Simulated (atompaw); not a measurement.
# A PAW (atompaw) potential for Lu, from input to tests

Do these settings give a usable potential? It is generated, then checked for scattering, ghosts and hardness.

The numbers are computed with atompaw 4.2.0.5 (PBEsol, scalar-relativistic, spin-unpolarised reference atom).

## (1) The atom and the settings

Typed settings, in words:

```json
{
  "element": "lutetium (Lu, Z = 71)",
  "type": "PAW",
  "frozen core": "[Kr]",
  "valence charge": "35",
  "reference configuration": "4d10 4f14 5s2 5p6 5d1 6s2 6p0",
  "partial waves": "5s (bound); 6s (bound); 5p (bound); 6p (bound, empty); 4d (bound); 5d (bound); 4f (bound); 4f channel at -0.3 Ry",
  "local potential": "vpsmatchnc scheme with l = 4 at 0 Ry, radius 2.35 bohr",
  "core correction": "smooth core density matched at 2.25 bohr",
  "augmentation charge": "sinc compensation charge, radius 1.80 bohr; PAW radius 2.40 bohr; waves and projectors: bloechl"
}
```

The outer shells as boxes (Hund's rule for the drawing; the calculation is spin-unpolarised):

```
[Kr] core
4d [↑↓][↑↓][↑↓][↑↓][↑↓]
4f [↑↓][↑↓][↑↓][↑↓][↑↓][↑↓][↑↓]
5s [↑↓]
5p [↑↓][↑↓][↑↓]
5d [↑ ][  ][  ][  ][  ]
6s [↑↓]
6p [  ][  ][  ]
```

## (2) The generation run

Lu.input

```
Lu 71
GGA-PBESOL scalarrelativistic loggrid 2001 logderivrange -16 5 526
6 6 5 4 0 0
6 1 0
5 2 1
0 0 0
c
c
c
c
v
v
c
c
c
v
v
c
v
v
v
3
2.40 1.80 2.35 2.25
n
n
n
y
-0.3
n
bloechl sinc
4 0 vpsmatchnc
PWSCFOUT
UPFDX 0.0125d0 UPFXMIN -7.d0 UPFZMESH 71.d0
END
```

On the command line:

```
$ atompaw < Lu.input > Lu.log
```

What the program wrote to the file Lu (summary file):

```text
 Completed calculations for Lu (AE)

 Exchange-correlation type: GGA, Perdew-Burke-Ernzerhof modified (PBEsol)

 Radial integration grid is logarithmic 
 r0 =   9.6007809E-05 h =   6.8165544E-03   n =      2001 rmax =   8.0000000E+01

 Scalar relativistic calculation

 AEatom converged in  34 iterations
   nz     =  71.00
   delta  =       1.726067506159E-14

 All Electron Orbital energies:         
  n  l      occupancy      energy
  1  0      2.0000000E+00 -4.6467566E+03
  2  0      2.0000000E+00 -7.9100846E+02
  3  0      2.0000000E+00 -1.7924319E+02
  4  0      2.0000000E+00 -3.5660080E+01
  5  0      2.0000000E+00 -4.4897215E+00
  6  0      2.0000000E+00 -3.4367398E-01
  2  1      6.0000000E+00 -6.9591690E+02
  3  1      6.0000000E+00 -1.5071360E+02
  4  1      6.0000000E+00 -2.6298717E+01
  5  1      6.0000000E+00 -2.3283721E+00
  6  1      0.0000000E+00 -9.6971204E-02
  3  2      1.0000000E+01 -1.1646331E+02
  4  2      1.0000000E+01 -1.4094328E+01
  5  2      1.0000000E+00 -1.2993218E-01
  4  3      1.4000000E+01 -7.0940914E-01

 Total energy
   Total                    :   -29117.76607996304301

 ---
 Completed calculations for Lu (SC)

 Exchange-correlation type: GGA, Perdew-Burke-Ernzerhof modified (PBEsol)

 Radial integration grid is logarithmic 
 r0 =   9.6007809E-05 h =   6.8165544E-03   n =      2001 rmax =   8.0000000E+01

 Scalar relativistic calculation

 SCatom converged in   5 iterations
   nz     =  71.00
   delta  =       3.060929860982E-16

 Valence Electron Orbital energies:         
  n  l      occupancy      energy
   5  0      2.0000000E+00 -4.4897215E+00
   6  0      2.0000000E+00 -3.4367398E-01
   5  1      6.0000000E+00 -2.3283721E+00
   6  1      0.0000000E+00 -9.6971204E-02
   4  2      1.0000000E+01 -1.4094328E+01
   5  2      1.0000000E+00 -1.2993218E-01
   4  3      1.4000000E+01 -7.0940915E-01

 Total energy
   Total                    :   -29117.76608001033310
   Valence                  :    -1880.31329680171939

 PAW parameters: 
       lmax =            3
         rc =    2.4067540369979947     
        irc =         1487
   rc_shape =    1.8075466024889932     
    rc_vloc =    2.3580346097410141     
    rc_core =    2.2635343270604360     
   Vloc: VPS match (norm-conservation) with l= 4;e=   0.0000E+00
   Projector type: Bloechl + Gram-Schmidt ortho.
   Sinc^2 compensation charge shape zeroed at   1.8075E+00

 Number of basis functions     8
 No.   n  nodes  l      Energy         Cp coeff         Occ
  1    5    4    0   -0.4489721E+01 -0.7322034E+01  0.2000000E+01
  2    6    5    0   -0.3436740E+00 -0.1076874E+02  0.2000000E+01
  3    5    3    1   -0.2328372E+01 -0.4196042E+01  0.6000000E+01
  4    6    4    1   -0.9697120E-01 -0.5762959E+01  0.0000000E+00
  5    4    1    2   -0.1409433E+02  0.2784083E+02  0.1000000E+02
  6    5    2    2   -0.1299322E+00  0.1755327E+02  0.1000000E+01
  7    4    0    3   -0.7094091E+00  0.1396547E+02  0.1400000E+02
  8  999    1    3   -0.3000000E+00  0.1999944E+02  0.0000000E+00

 Eigenvalues of overlap operator (in the basis of projectors):
    1        1.01697971E-01
    2        4.55251536E-01
    3        3.36102097E+00
    4        3.58838319E+00
    5        7.64462172E+00
    6        9.08924466E+00
    7        8.93239490E+01
    8        9.33739700E+02

 Orbital leakage outside PAW augmentation regions
   orb  is_core?  %out_of_sphere
   1 0    T           0.00
   2 0    T           0.00
   3 0    T           0.00
   4 0    T           0.00
   5 0    F           0.76
   6 0    F          84.64
   2 1    T           0.00
   3 1    T           0.00
   4 1    T           0.00
   5 1    F           4.06
   6 1    F          96.37
   3 2    T           0.00
   4 2    F           0.00
   5 2    F          54.54
   4 3    F           0.66

 Summary of PAW energies
   Total valence energy     :  -1880.31329198504454
   Smooth energy            :     39.50064759588970
   One center               :  -1919.81393958093417
   Smooth kinetic           :     77.47805684013912
   Vloc energy              :    -26.56114597643452
   Smooth exch-corr         :    -28.92648984997614
   One-center xc            :   -562.41811370526170
```

Wall time 17 s (1 thread of AMD EPYC 9R45, shared host).

All-electron and pseudo partial waves u(r) = r·R(r), from the program's wave files:

```
r (bohr)   4f AE   4f PS    5d AE    5d PS
   0.092  0.1054  0.0001   0.1363  -0.0033
   0.185  0.5081  0.0017   0.0819  -0.0248
   0.277  0.9009  0.0081  -0.1091  -0.0743
   0.369  1.1251  0.0230  -0.2222  -0.1500
   0.462  1.1920  0.0494  -0.2239  -0.2392
   0.554  1.1595  0.0870  -0.1522  -0.3195
   0.646  1.0787  0.1336  -0.0472  -0.3717
   0.738  0.9794  0.1849   0.0656  -0.3819
   0.831  0.8763  0.2359   0.1735  -0.3447
   0.923  0.7792  0.2804   0.2679  -0.2652
   1.015  0.6903  0.3151   0.3481  -0.1547
   1.108  0.6097  0.3381   0.4148  -0.0259
   1.200  0.5391  0.3486   0.4676   0.1042
   1.292  0.4767  0.3480   0.5089   0.2259
   1.385  0.4213  0.3381   0.5406   0.3326
   1.477  0.3732  0.3214   0.5635   0.4183
   1.569  0.3311  0.3002   0.5794   0.4836
   1.662  0.2937  0.2764   0.5896   0.5306
   1.754  0.2613  0.2521   0.5949   0.5609
   1.846  0.2328  0.2283   0.5965   0.5785
   1.938  0.2077  0.2058   0.5949   0.5865
   2.031  0.1854  0.1846   0.5909   0.5876
   2.123  0.1659  0.1657   0.5850   0.5840
   2.215  0.1487  0.1487   0.5777   0.5775
   2.308  0.1334  0.1334   0.5691   0.5691
   2.400  0.1200  0.1200   0.5598   0.5598
```

## (3) Logarithmic derivatives

Taken from the files of the generation run. The phase is arctan(r·u′/u) with u = r·R, unwrapped, with energies in Ry. A pole is an energy at which the radial function vanishes at the test radius. The pseudo phase is shifted by a multiple of π to meet the all-electron one at the reference energy. Levels narrower than the energy grid can be missing from the poles. The last column is the largest difference on the grid between −1 and +1 Ry.

| channel | radius (bohr) | reference (Ry) | poles AE | poles PS | window around the reference with phases within 0.05 rad (Ry) | largest difference near zero (rad) |
| --- | --- | --- | --- | --- | --- | --- |
| s | 2.41 | -0.34 | -4.38, 4.25 | -4.38, 3.21 | below 2.7 | 0.025 |
| p | 2.41 | -0.10 | -2.01 | -2.01 | the whole range | 0.001 |
| d | 2.41 | -0.13 | 1.21 | 1.35 | below 2.2 | 0.016 |
| f | 2.41 | -0.71 | -0.67 | -0.67 | below 1.8 | 0.002 |

Phases (rad) along the scan:

```
E (Ry)    s AE    s PS    d AE    d PS
-16.00   1.462   1.462   1.466   1.466
-15.04   1.458   1.458   1.463   1.463
-14.08   1.454   1.454   1.460   1.460
-13.12   1.449   1.449   1.455   1.456
-12.16   1.444   1.444   1.450   1.451
-11.20   1.438   1.437   1.445   1.446
-10.24   1.430   1.430   1.439   1.440
 -9.28   1.421   1.421   1.433   1.433
 -8.32   1.410   1.410   1.424   1.425
 -7.36   1.396   1.395   1.415   1.416
 -6.40   1.375   1.374   1.403   1.404
 -5.44   1.331   1.330   1.387   1.389
 -4.48  -1.386  -1.386   1.367   1.369
 -3.52  -1.771  -1.772   1.337   1.340
 -2.56  -1.840  -1.841   1.287   1.292
 -1.60  -1.937  -1.938   1.182   1.189
 -0.64  -2.160  -2.161   0.746   0.755
  0.32  -3.036  -3.045  -1.214  -1.205
  1.28  -4.219  -4.248  -1.584  -1.560
  2.24  -4.524  -4.562  -1.723  -1.674
  3.20  -4.640  -4.710  -1.879  -1.760
  4.16  -4.707  -4.951  -2.296  -1.868
```

## (4) Plane-wave convergence, by spherical Bessel functions

A separate test, outside the generator: the pseudo-atom's Hamiltonian at the reference potential is diagonalised in spherical Bessel functions j_l(qr) that vanish at 20 bohr, with q² up to the cutoff.

All-electron valence levels (Ry): 5s -4.4897, 6s -0.3437, 5p -2.3284, 6p -0.0970, 4d -14.0943, 5d -0.1299, 4f -0.7094. The lowest levels of each channel (Ry) by cutoff; the last column sums, over occupied levels, occupation times the distance from the level at 400 Ry. A positive value at high cutoff is not a bound level.

```
cutoff (Ry)     s #1     s #2     p #1     p #2      d #1     d #2     f #1  Σ f·Δε (mRy)
          8  -3.3877  -0.3157  -1.4592  -0.0564  -13.1724   0.0341   0.0980       28162.6
         12  -4.0769  -0.3346  -1.8944  -0.0783  -13.6325   0.0315  -0.3156       13740.4
         18  -4.3883  -0.3407  -2.1960  -0.0912  -13.8795   0.0276  -0.5711        5245.9
         25  -4.4609  -0.3427  -2.2977  -0.0955  -13.9843   0.0212  -0.6548        2260.0
         35  -4.4862  -0.3436  -2.3244  -0.0968  -14.0622  -0.0176  -0.6935         687.3
         45  -4.4892  -0.3437  -2.3277  -0.0969  -14.0852  -0.0823  -0.7052         201.8
         55  -4.4897  -0.3437  -2.3282  -0.0969  -14.0922  -0.1176  -0.7083          50.8
         70  -4.4897  -0.3437  -2.3284  -0.0969  -14.0940  -0.1283  -0.7093           6.5
         90  -4.4897  -0.3437  -2.3284  -0.0969  -14.0943  -0.1298  -0.7094           0.5
        110  -4.4897  -0.3437  -2.3284  -0.0969  -14.0943  -0.1299  -0.7094           0.0
        400  -4.4897  -0.3437  -2.3284  -0.0969  -14.0943  -0.1299  -0.7094           0.0
```

The sum stays within 10 mRy from 70 Ry and within 1 mRy from 90 Ry. The sum leaves out empty levels, which can need more. Ghost test: no level below the all-electron spectrum of its channel (s, p, d, f tested).

## (5) What came out

```
                                                quantity                                                      value
               cutoffs for 10 and 1 mRy, occupied levels                                            70 Ry and 90 Ry
                                            bound ghosts                                                 none found
largest phase difference near zero energy, channels read                                                  0.025 rad
         lowest eigenvalue of the overlap (Bessel basis)                                                  0.310 (s)
        share of valence orbitals outside the PAW sphere  5s 1 %, 6s 85 %, 5p 4 %, 6p 96 %, 4d 0 %, 5d 55 %, 4f 1 %
                                                UPF file                                                    written
```

**Reading.** The potential is of middling hardness: the looser tolerance needs 70 Ry. The Bessel-basis test finds no level below the valence levels. Near zero energy the phases of the channels with partial waves agree within 0.025 rad. These are tests on the free atom; a crystal test is still owed.
